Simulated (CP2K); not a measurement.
**BPH2OF2 (SMILES FB(F)OP): a chain of runs**

Aim: a geometry optimisation (GFN2-xTB), then vibrational wavenumbers of BPH2OF2. 

Program for the calculation: CP2K 2026.2.

2 further runs of the same task are left out: 2 set aside as unsound or not needed.

### 1 The system as given

BPH2OF2 has 7 atoms, charge 0, and is taken as a singlet. SMILES: `FB(F)OP`. All atoms were displaced at random from a relaxed shape. The run starts from this shape.

Bond lengths: F1–B2 1.388 Å, B2–F3 1.369 Å, B2–O4 1.272 Å, O4–P5 1.701 Å, P5–H6 1.410 Å, P5–H7 1.374 Å. Angles: F1–B2–F3 117.4°, F1–B2–O4 118.7°, F3–B2–O4 123.3°, B2–O4–P5 135.5°, O4–P5–H6 97.3°, O4–P5–H7 92.0°, H6–P5–H7 92.4°.

### 2 A geometry optimisation at GFN2-xTB (run 1)

gas.inp reads:

```
&GLOBAL
  PROJECT gas
  RUN_TYPE GEO_OPT
  PRINT_LEVEL LOW
&END GLOBAL

&FORCE_EVAL
  METHOD Quickstep
  &DFT
    CHARGE 0
    MULTIPLICITY 1
    # Quickstep
    &QS
      METHOD XTB
      EPS_DEFAULT 1.0E-10
      &XTB
        GFN_TYPE TBLITE
        &TBLITE
          METHOD GFN2
        &END TBLITE
        CHECK_ATOMIC_CHARGES F
      &END XTB
    &END QS
    &POISSON
      PERIODIC NONE
      POISSON_SOLVER ANALYTIC
    &END POISSON
    &SCF
      SCF_GUESS ATOMIC
      EPS_SCF 1.0E-07
      MAX_SCF 150
      ADDED_MOS 8
      &DIAGONALIZATION
        ALGORITHM STANDARD
      &END DIAGONALIZATION
      &MIXING
        METHOD DIRECT_P_MIXING
        ALPHA 0.4
      &END MIXING
      &SMEAR ON
        METHOD FERMI_DIRAC
        ELECTRONIC_TEMPERATURE [K] 300
      &END SMEAR
    &END SCF
    # extra output
    &PRINT
      &MOMENTS
        PERIODIC F
        REFERENCE COM
        MAX_MOMENT 1
      &END MOMENTS
      &MULLIKEN OFF
      &END MULLIKEN
      &HIRSHFELD OFF
      &END HIRSHFELD
    &END PRINT
  &END DFT
  # structure
  &SUBSYS
    &CELL
      ABC [angstrom] 18.4 19.6 18.4
      PERIODIC NONE
    &END CELL
    &COORD
      F      1.316232    -1.832060     1.045940
      B      0.235460    -1.103294     0.568823
      F     -0.993211    -1.369541     1.110787
      O      0.455795    -0.127089    -0.216706
      P     -0.506834     0.931367    -1.137427
      H     -1.037053     1.673739    -0.062307
      H      0.535450     1.810661    -1.304755
    &END COORD
    &TOPOLOGY
      &CENTER_COORDINATES
      &END CENTER_COORDINATES
    &END TOPOLOGY
  &END SUBSYS
&END FORCE_EVAL

# ionic moves
&MOTION
  &GEO_OPT
    OPTIMIZER LBFGS
    MAX_ITER 100
    MAX_FORCE 1.0E-04
    RMS_FORCE 6.7E-05
  &END GEO_OPT
  &PRINT
    &TRAJECTORY
      &EACH
        GEO_OPT 1
      &END EACH
    &END TRAJECTORY
    &FORCES ON
      &EACH
        GEO_OPT 1
      &END EACH
    &END FORCES
    &RESTART OFF
    &END RESTART
    &RESTART_HISTORY OFF
    &END RESTART_HISTORY
  &END PRINT
&END MOTION
```

On the command line:

```console
OMP_NUM_THREADS=1 cp2k.psmp -i gas.inp -o gas.out
```

Log:

```text
CP2K| version string:                                       CP2K version 2026.2
 CP2K| Input file name                                                   gas.inp

 GLOBAL| Basis set file name                                           BASIS_SET
 GLOBAL| Potential file name                                           POTENTIAL
 GLOBAL| Coordinate file name                                      __STD_INPUT__
 GLOBAL| Method name                                                        CP2K
 GLOBAL| Project name                                                        gas
 GLOBAL| Run type                                                        GEO_OPT
 GLOBAL| FFT library                                                       FFTW3
 GLOBAL| Diagonalization library                                       ScaLAPACK
 GLOBAL| Global print level                                                  LOW
 GLOBAL| Total number of message passing processes                             1
 GLOBAL| Number of threads for this process                                    1
 GLOBAL| CPU model name                                                  UNKNOWN

 GENERATE|  Preliminary Number of Bonds generated:                             0
 GENERATE|  Achieved consistency in connectivity generation.

                  #####   #####        #     #   #     #       #
                 #     # #     #      #    ##### #     #   # #####  ####
                 #     # #           #       #   ###   #       #   #    #
                 #     #  #####     #        #   #  #  #   #   #   ######
                 #   # #       #   #         #   #   # #   #   #   #
                 #    #  #     #  #          #   #  #  # # #   #    #   #
                  #### #  #####  #           #   ###   ##  #   #     ###

                                   GFN2-xTB
                                 Version 0.0

 TOTAL NUMBERS AND MAXIMUM NUMBERS

  Total number of            - Atomic kinds:                                   5
                             - Atoms:                                          7
                             - Shell sets:                                    13
                             - Shells:                                        13
                             - Primitive Cartesian functions:                 49
                             - Cartesian basis functions:                     28
                             - Spherical basis functions:                     27

  Maximum angular momentum of the orbital basis functions:                     2

 SCF PARAMETERS         Density guess:                                    ATOMIC
                        --------------------------------------------------------
                        max_scf:                                             150
                        max_scf_history:                                       0
                        max_diis:                                              4
                        --------------------------------------------------------
                        eps_scf:                                        1.00E-07
                        eps_scf_history:                                0.00E+00
                        eps_diis:                                       1.00E-01
                        eps_eigval:                                     1.00E-05
                        --------------------------------------------------------
                        level_shift [a.u.]:                             0.000000
                        added MOs                                        12    0
                        --------------------------------------------------------
                        Mixing method:                           DIRECT_P_MIXING
                        --------------------------------------------------------
                        Smear method:                                FERMI_DIRAC
                        Electronic temperature [K]:                        300.0
                        Electronic temperature [a.u.]:                  9.50E-04
                        Accuracy threshold:                             1.00E-10
                        --------------------------------------------------------
                        No outer SCF

 *******************************************************************************
 ***                     STARTING GEOMETRY OPTIMIZATION                      ***
 ***                                 L-BFGS                                  ***
 *******************************************************************************

 L-BFGS| RUNNING THE L-BFGS-B CODE
 L-BFGS| Machine precision = 2.220D-16

 L-BFGS| N =           21    M =            5
 L-BFGS| This problem is unconstrained.

 L-BFGS| At X0         0 variables are exactly at the bounds

 --------------------------
 OPTIMIZATION STEP:      1
 --------------------------

 Extrapolation method: initial_guess

 Number of electrons:                                                         30
 Number of occupied orbitals:                                                 15
 Number of molecular orbitals:                                                27

 Number of orbital functions:                                                 27
 Number of independent orbital functions:                                     27

 SCF WAVEFUNCTION OPTIMIZATION

[... 28 lines left out ...]
  Fermi energy:                                                -0.27165452591123
[... 59 lines left out ...]
 TB_DIPOLE| Ref. Point [Bohr]      17.08095550      17.72975343      17.67136237
[... 62 lines left out ...]
 OPT| Total energy [hartree]                                      -18.4708888824
[... 66 lines left out ...]
 TB_DIPOLE| Dipole type                                             non-periodic
[... 70 lines left out ...]
  Non-self consistent dispersion energy:                        0.00000055135310
[... 72 lines left out ...]
  *** SCF run converged in    11 steps ***
[... 40 lines left out ...]
 OPT| Convergence limit for maximum gradient                        0.0001000000
[... 64 lines left out ...]
 OPT| Total energy [hartree]                                      -18.4728480777
[... 64 lines left out ...]
 TB_DIPOLE| Dipole type                                             non-periodic
[... 49 lines left out ...]
 TB_DIPOLE| Derivative [a.u.]       0.00000000       0.00000000       0.00000000
[... 70 lines left out ...]
  Total energy (extrapolated to T->0):                        -18.47286499017687
[... 69 lines left out ...]
  Self-consistent dispersion energy:                           -0.00332361404549
[... 59 lines left out ...]
  Step     Update method      Time    Convergence         Total energy    Change
[... 49 lines left out ...]
 OPT| RMS step size is converged                                              NO
[... 57 lines left out ...]
 TB_DIPOLE| Derivative [a.u.]       0.00000000       0.00000000       0.00000000
[... 63 lines left out ...]
 OPT| Convergence limit for RMS step size                           0.0015000000
[... 55 lines left out ...]
 TB_DIPOLE| Moment [Debye]         -0.96067291       3.05055542      -1.90578546
[... 70 lines left out ...]
  Total energy:                                               -18.47288154451942
[... 69 lines left out ...]
  Electrostatic energy:                                         0.07136886619543
[... 41 lines left out ...]
 OPT| RMS gradient is converged                                               NO
[... 67 lines left out ...]
 OPT| Convergence limit for RMS step size                           0.0015000000
[... 57 lines left out ...]
um step size is converged                                          NO
[... 60 lines left out ...]
 TB_DIPOLE| Moment [a.u.]          -0.36331887       1.20144010      -0.73382733
[... 63 lines left out ...]
 OPT| Convergence limit for maximum step size                       0.0030000000
[... 58 lines left out ...]
 TB_DIPOLE| Ref. Point [Bohr]      17.13847276      17.74695628      17.65697429
[... 70 lines left out ...]
  Electronic entropic energy:                                  -0.00000000000000
[... 72 lines left out ...]
  Core Hamiltonian energy:                                    -18.61282819240866
[... 48 lines left out ...]
  Non-self consistent dispersion energy:                        0.00000053898239
[... 71 lines left out ...]
  *** SCF run converged in    10 steps ***
[... 40 lines left out ...]
 OPT| Convergence limit for maximum gradient                        0.0001000000
[... 63 lines left out ...]
 OPT| Total energy [hartree]                                      -18.4729698436
[... 63 lines left out ...]
 TB_DIPOLE| Dipole type                                             non-periodic
[... 69 lines left out ...]
  Non-self consistent dispersion energy:                        0.00000053072169
[... 70 lines left out ...]
  *** SCF run converged in     9 steps ***
[... 40 lines left out ...]
 OPT| Convergence limit for maximum gradient                        0.0001000000
[... 62 lines left out ...]
 OPT| Total energy [hartree]                                      -18.4729850168
[... 63 lines left out ...]
 TB_DIPOLE| Dipole type                                             non-periodic
[... 67 lines left out ...]
  Non-self consistent dispersion energy:                        0.00000052765302
[... 70 lines left out ...]
  *** SCF run converged in     9 steps ***
[... 40 lines left out ...]
 OPT| Convergence limit for maximum gradient                        0.0001000000
[... 62 lines left out ...]
 OPT| Total energy [hartree]                                      -18.4729870982
[... 63 lines left out ...]
 TB_DIPOLE| Dipole type                                             non-periodic
[... 67 lines left out ...]
  Non-self consistent dispersion energy:                        0.00000052548669
[... 1 line left out ...]
  Electronic entropic energy:                                  -0.00000000000000
  Fermi energy:                                                -0.26322048852367

  Total energy:                                               -18.47298739831160
  Total energy (extrapolated to T->0):                        -18.47298739831160

 TB_DIPOLE| Dipole type                                             non-periodic
 TB_DIPOLE| Ref. Point [Bohr]      17.16298559      17.76031268      17.64163003
 TB_DIPOLE| Moment [a.u.]          -0.37082862       1.19510048      -0.72889154
 TB_DIPOLE| Moment [Debye]         -0.94255225       3.03764214      -1.85265731
 TB_DIPOLE| Derivative [a.u.]       0.00000000       0.00000000       0.00000000

 ENERGY| Total FORCE_EVAL ( QS ) energy [hartree]            -18.472987398311602

 L-BFGS| At iterate   46    f= -1.84730D+01    |proj g|=  9.03149D-05

 OPT| **************************************************************************
 OPT| Step number                                                             46
 OPT| Optimization method                                                  LBFGS
 OPT| Total energy [hartree]                                      -18.4729873983
 OPT| Effective energy change [hartree]                            -0.0000001556
 OPT| Decrease in energy                                                     YES
 OPT| Used time [s]                                                        0.028
 OPT|
 OPT| Maximum step size                                             0.0013171724
 OPT| Convergence limit for maximum step size                       0.0030000000
 OPT| Maximum step size is converged                                         YES
 OPT|
 OPT| RMS step size                                                 0.0005270046
 OPT| Convergence limit for RMS step size                           0.0015000000
 OPT| RMS step size is converged                                             YES
 OPT|
 OPT| Maximum gradient                                              0.0000903149
 OPT| Convergence limit for maximum gradient                        0.0001000000
 OPT| Maximum gradient is converged                                          YES
 OPT|
 OPT| RMS gradient                                                  0.0000408687
 OPT| Convergence limit for RMS gradient                            0.0000670000
 OPT| RMS gradient is converged                                              YES
 OPT| **************************************************************************
 OPT| Estimated peak process memory after this step [MiB]                    141

 *******************************************************************************
 ***                    GEOMETRY OPTIMIZATION COMPLETED                      ***
 *******************************************************************************

 write_final_structure: Optimization converged, writing XYZ file gladly:
  gas-FINAL-1_46.xyz

 write_final_structure: Optimization converged, writing CIF file gladly:
  gas-FINAL-1_46.cif

 write_final_structure: Done!

                    Reevaluating energy at the minimum

 Extrapolation method: ASPC

 Number of electrons:                                                         30
 Number of occupied orbitals:                                                 15
 Number of molecular orbitals:                                                27

 Number of orbital functions:                                                 27
 Number of independent orbital functions:                                     27

 SCF WAVEFUNCTION OPTIMIZATION

  Step     Update method      Time    Convergence         Total energy    Change
  ------------------------------------------------------------------------------
     1 TBLite/Diag 0.40E+00    0.0     0.00000002       -18.4729873983 -1.85E+01

  *** SCF run converged in     1 steps ***

  Core Hamiltonian energy:                                    -18.61342932130078
  Repulsive potential energy:                                   0.07249684612497
  Electrostatic energy:                                         0.07129217195262
  Self-consistent dispersion energy:                           -0.00334762057509
  Non-self consistent dispersion energy:                        0.00000052548669
  Correction for halogen bonding:                               0.00000000000000
  Electronic entropic energy:                                  -0.00000000000000
  Fermi energy:                                                -0.26322048728853

  Total energy:                                               -18.47298739831158
  Total energy (extrapolated to T->0):                        -18.47298739831158

 TB_DIPOLE| Dipole type                                             non-periodic
 TB_DIPOLE| Ref. Point [Bohr]      17.16298559      17.76031268      17.64163003
 TB_DIPOLE| Moment [a.u.]          -0.37082850       1.19510045      -0.72889161
 TB_DIPOLE| Moment [Debye]         -0.94255193       3.03764205      -1.85265750
 TB_DIPOLE| Derivative [a.u.]       0.00000000       0.00000000       0.00000000

 ENERGY| Total FORCE_EVAL ( QS ) energy [hartree]            -18.472987398311584

 MEMORY| Estimated peak process memory [MiB]                                 141

 -------------------------------------------------------------------------------
 -                                                                             -
 -                                T I M I N G                                  -
 -                                                                             -
 -------------------------------------------------------------------------------
 SUBROUTINE                       CALLS  ASD         SELF TIME        TOTAL TIME
                                MAXIMUM       AVERAGE  MAXIMUM  AVERAGE  MAXIMUM
 CP2K                                 1  1.0    0.003    0.003    1.780    1.780
 cp_geo_opt                           1  2.0    0.000    0.000    1.771    1.771
 geoopt_lbfgs                         1  3.0    0.002    0.002    1.771    1.771
 cp_opt_gopt_step                    46  4.0    0.008    0.008    1.759    1.759
 cp_eval_at                          55  5.0    0.008    0.008    1.748    1.748
 qs_forces                           54  6.0    0.006    0.006    1.730    1.730
 qs_energies                         55  7.0    0.003    0.003    1.553    1.553
 scf_env_do_scf                      55  8.0    0.002    0.002    1.164    1.164
 scf_env_do_scf_inner_loop          536  9.0    0.126    0.126    1.160    1.160
 qs_scf_new_mos                     536 10.0    0.006    0.006    0.775    0.775
 cp_dbcsr_plus_fm_fm_t              645 11.8    0.007    0.007    0.497    0.497
 calculate_dm_sparse                591 11.0    0.003    0.003    0.460    0.460
 dbcsr_multiply_generic             905 13.0    0.028    0.028    0.455    0.455
 init_scf_run                        55  8.0    0.001    0.001    0.242    0.242
 scf_env_initial_rho_setup           55  9.0    0.001    0.001    0.231    0.231
 -------------------------------------------------------------------------------

 -------------------------------------------------------------------------------
```

It took 2.1 s on 1 thread of Arm Neoverse N1, shared host; peak memory 0.14 GiB.

The path in brief:

| step | energy from the first frame kept (eV) | largest force (eV/Å) |
| --- | --- | --- |
| 1 | 0.0000 | 1.4975 |
| 3 | -0.0444 | 0.4200 |
| 5 | -0.0533 | 0.1729 |
| 7 | -0.0538 | 0.0380 |
| 9 | -0.0541 | 0.0451 |
| 11 | -0.0542 | 0.0156 |
| 13 | -0.0542 | 0.0103 |
| 15 | -0.0543 | 0.0170 |
| 17 | -0.0544 | 0.0124 |
| 19 | -0.0544 | 0.0132 |
| 21 | -0.0544 | 0.0107 |
| 23 | -0.0545 | 0.0105 |
| 25 | -0.0546 | 0.0252 |
| 27 | -0.0548 | 0.0367 |
| 29 | -0.0552 | 0.0651 |
| 31 | -0.0557 | 0.0355 |
| 33 | -0.0560 | 0.0493 |
| 35 | -0.0564 | 0.0459 |
| 37 | -0.0568 | 0.0409 |
| 39 | -0.0570 | 0.0436 |
| 41 | -0.0571 | 0.0135 |
| 43 | -0.0571 | 0.0155 |
| 45 | -0.0571 | 0.0152 |
| 47 | -0.0571 | 0.0053 |

After the run. Bond lengths: F1–B2 1.315 Å, B2–F3 1.325 Å, B2–O4 1.312 Å, O4–P5 1.678 Å, P5–H6 1.407 Å, P5–H7 1.402 Å. Angles: F1–B2–F3 116.0°, F1–B2–O4 120.5°, F3–B2–O4 123.5°, B2–O4–P5 137.0°, O4–P5–H6 97.3°, O4–P5–H7 92.3°, H6–P5–H7 91.9°.

(Continued in part 2 of 2.)
